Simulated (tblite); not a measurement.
# GFN2-xTB run of C2H5BCl2O (BCl2(OEt))

What is the energy change on altering one bond length of C2H5BCl2O (BCl2(OEt)) at GFN2-xTB? 

The results are computed with tblite 0.8.0.

32 further runs of the same task are left out: 32 set aside as unsound or not needed.

**1. The system as given**

The species is C2H5BCl2O (11 atoms), meant as a singlet with charge 0. As SMILES, `CCOB(Cl)Cl`. Geometry: optimised at GFN2-xTB. This is one conformer, not always the lowest.

Bond lengths: B1–Cl2 1.729 Å, B1–Cl3 1.753 Å, B1–O4 1.320 Å, O4–C5 1.426 Å, C5–C6 1.521 Å, C5–H7 1.093 Å, C5–H8 1.095 Å, C6–H9 1.086 Å, C6–H10 1.087 Å, C6–H11 1.087 Å. Some angles: Cl2–B1–Cl3 119.3°, Cl2–B1–O4 117.4°, Cl3–B1–O4 123.2°, B1–O4–C5 126.9°, O4–C5–C6 110.6°, O4–C5–H7 105.6°, O4–C5–H8 109.5°, C6–C5–H7 110.9°, C6–C5–H8 110.4°, C5–C6–H9 109.5°.

**2. Vibrational wavenumbers at GFN2-xTB**

The input, start.xyz:

```xyz
11
BCl2(OEt)
B      0.990008     1.327343    -0.850120
Cl     2.401421     1.670373    -1.788546
Cl    -0.437602     2.325607    -1.050260
O      1.055718     0.321106     0.001401
C      0.010550    -0.157209     0.845092
C     -0.824491    -1.203996     0.123101
H      0.510318    -0.589943     1.715559
H     -0.618660     0.681843     1.159150
H     -1.573780    -1.601717     0.801236
H     -1.323297    -0.757636    -0.733667
H     -0.190185    -2.015781    -0.222956
```

The input, calc.py:

```python
import json
import numpy as np
from tblite.interface import Calculator
from tblite.interface import symbols_to_numbers
from ase.data import atomic_masses

symbols = list(map(str, np.loadtxt("start.xyz", skiprows=2, usecols=0, dtype=str, ndmin=1)))
numbers = np.array(symbols_to_numbers(symbols))
positions = np.loadtxt("start.xyz", skiprows=2, usecols=(1, 2, 3), ndmin=2) / 0.529177210903

calculator = Calculator("GFN2-xTB", numbers, positions, charge=0, uhf=0)
calculator.set("verbosity", 0)
calculator.set("accuracy", 0.01)
res = calculator.singlepoint()
h = 0.005  # bohr
n = positions.size
H, D = np.zeros((n, n)), np.zeros((n, 3))
for a in range(n):
    g, d = [], []
    for sign in (1, -1):
        x = positions.ravel().copy()
        x[a] += sign * h
        calculator.update(x.reshape(-1, 3))
        y = calculator.singlepoint()
        g.append(y.get('gradient').ravel())
        d.append(y.get('dipole'))
    H[a], D[a] = (g[0] - g[1]) / (2 * h), (d[0] - d[1]) / (2 * h)
mass = np.repeat(atomic_masses[numbers], 3)
H = (H + H.T) / 2 / np.sqrt(np.outer(mass, mass))
# project out translations and rotations
com = positions - atomic_masses[numbers] @ positions / atomic_masses[numbers].sum()
T = [np.tile(v, len(numbers)) for v in np.eye(3)] + [np.cross(com, v).ravel() for v in np.eye(3)]
U, sv, _ = np.linalg.svd((np.array(T) * np.sqrt(mass)).T)
Q = U[:, (sv > 1e-3 * sv.max()).sum():]
w, V = np.linalg.eigh(Q.T @ H @ Q)
freq = np.sign(w) * np.sqrt(np.abs(w)) * 5140.487
inten = (((Q @ V).T / np.sqrt(mass)) @ D) ** 2
inten = inten.sum(axis=1) * 974.88
print(f"E = {res.get('energy'):.8f} Eh, max gradient {np.abs(res.get('gradient')).max():.2e} Eh/bohr")
print("mode   frequency/cm^-1   IR/(km/mol)")
for i, (v, s) in enumerate(zip(freq, inten), 1):
    print(f"{i:4d} {v:14.2f} {s:14.3f}")
zpe = freq[freq > 0].sum() / 2 / 219474.63
print(f"imaginary modes: {(freq < -10).sum()}, zero-point energy {zpe:.6f} Eh = {zpe * 627.5095:.4f} kcal/mol")
out = {k: np.asarray(res.get(k)).tolist() for k in ("energy", "gradient", "charges", "dipole", "orbital-energies", "orbital-occupations")}
out.update(symbols=symbols, positions=(positions * 0.529177210903).tolist(), frequencies=freq.tolist(), intensities=inten.tolist(), zpe=zpe)
json.dump(out, open("results.json", "w"))
```

Started as:

```bash
$ python calc.py
```

Standard output:

```text
E = -21.34009229 Eh, max gradient 2.71e-05 Eh/bohr
mode   frequency/cm^-1   IR/(km/mol)
   1          35.23          0.247
   2         103.13          0.287
   3         155.01          3.679
   4         220.33          4.354
   5         228.10          1.804
   6         340.52          3.548
   7         414.27         16.123
   8         470.16         24.663
   9         483.58          2.446
  10         761.20        135.515
  11         831.70          4.904
  12         893.11         24.801
  13        1053.06         16.728
  14        1096.01          8.093
  15        1147.55         15.742
  16        1240.90         68.670
  17        1283.07        331.372
  18        1334.49        103.513
  19        1398.38         14.466
  20        1453.84         11.687
  21        1473.30          5.585
  22        1486.77          2.031
  23        2934.16         22.619
  24        2960.29         16.712
  25        3047.26         21.696
  26        3051.96         10.060
  27        3056.37         17.456
imaginary modes: 0, zero-point energy 0.075074 Eh = 47.1097 kcal/mol
```

It took 1.8 s on 1 thread of Intel Xeon at 2.50GHz (Skylake/Cascade Lake), shared host.

**3. The distorted shape: energy and forces at GFN2-xTB**

The input, job.py:

```python
import json
import numpy as np
from ase import Atom, Atoms
from tblite.ase import TBLite
from ase.units import Debye

atoms = Atoms([
    Atom("B", (1.682771, 0.804466, -0.794817)),
    Atom("Cl", (3.075721, 1.101156, -1.773717)),
    Atom("Cl", (-0.370210, 2.446080, -0.944940)),
    Atom("O", (1.715651, -0.239984, 0.010483)),
    Atom("C", (0.675641, -0.699084, 0.869973)),
    Atom("C", (-0.137049, -1.785484, 0.181543)),
    Atom("H", (1.176701, -1.092154, 1.758463)),
    Atom("H", (0.032131, 0.141236, 1.149993)),
    Atom("H", (-0.889239, -2.165384, 0.866383)),
    Atom("H", (-0.630739, -1.381354, -0.698827)),
    Atom("H", (0.512131, -2.601744, -0.124117)),
])
start = atoms.get_positions()

atoms.calc = TBLite(method="GFN2-xTB", accuracy=0.1, spin_polarization=1.0, verbosity=0)
print(f"Energy: {atoms.get_potential_energy():.6f} eV")
print(f"Dipole: {np.linalg.norm(atoms.get_dipole_moment()) / Debye:.4f} D")
print("Charges:", np.round(atoms.get_charges(), 4))
print("Forces (eV/angstrom):")
for a, F in zip(atoms, atoms.get_forces()):
    print(f"{a.symbol:<2} {F[0]:11.6f} {F[1]:11.6f} {F[2]:11.6f}")
json.dump(dict(energy=atoms.get_potential_energy(), forces=atoms.get_forces().tolist(), dipole=atoms.get_dipole_moment().tolist(), charges=atoms.get_charges().tolist(),
               symbols=atoms.get_chemical_symbols(), start=start.tolist(), final=atoms.positions.tolist()), open("results.json", "w"))
```

Started as:

```bash
$ python job.py
```

Standard output:

```text
Energy: -578.685538 eV
Dipole: 4.6838 D
Charges: [ 0.4582 -0.1079 -0.4134 -0.2309  0.0645 -0.1232  0.0774  0.0741  0.0686
  0.0666  0.066 ]
Forces (eV/angstrom):
B    -0.023035    0.090963   -0.042312
Cl   -1.156361    0.199348    0.468201
Cl    2.096193   -1.767162    0.224947
O    -0.944185    1.606387   -0.760598
C    -0.063456   -0.100157    0.136196
C     0.033029    0.011015   -0.021603
H     0.006583   -0.025312    0.030818
H     0.046565   -0.016495   -0.050610
H     0.008015    0.001880   -0.000427
H     0.006511    0.025169    0.017771
H    -0.009859   -0.025637   -0.002384
```

Wall time 0.38 s (1 thread of Intel Xeon at 2.50GHz (Skylake/Cascade Lake), shared host).

**4. What came out**

At GFN2-xTB:

| quantity | value |
| --- | --- |
| first shape: total energy | -21.34009 Eh |
| first shape: dipole moment | 3.60 D |
| first shape: HOMO energy | -11.80 eV |
| first shape: LUMO energy | -6.24 eV |
| first shape: HOMO–LUMO gap | 5.57 eV |
| first shape: largest force on an atom | 0.002 eV/Å |
| first shape: lowest harmonic wavenumber | 35 cm⁻¹ |
| first shape: highest harmonic wavenumber | 3056 cm⁻¹ |
| first shape: zero-point energy | 197.1 kJ/mol |
| distorted shape: total energy | -21.26630 Eh |
| distorted shape: dipole moment | 4.68 D |
| distorted shape: largest force on an atom | 2.751 eV/Å |
| energy change with the B1–Cl3 bond stretched from 1.753 to 2.633 Å | 2.008 eV |

**Reading.** With the B1–Cl3 bond stretched from 1.753 to 2.633 Å the energy rises by 2.01 eV (46 kcal/mol). All 27 modes (first shape) are real, so the shape is a minimum at this level. Mulliken charges (first shape) run from -0.30 on O4 to +0.51 on B1.
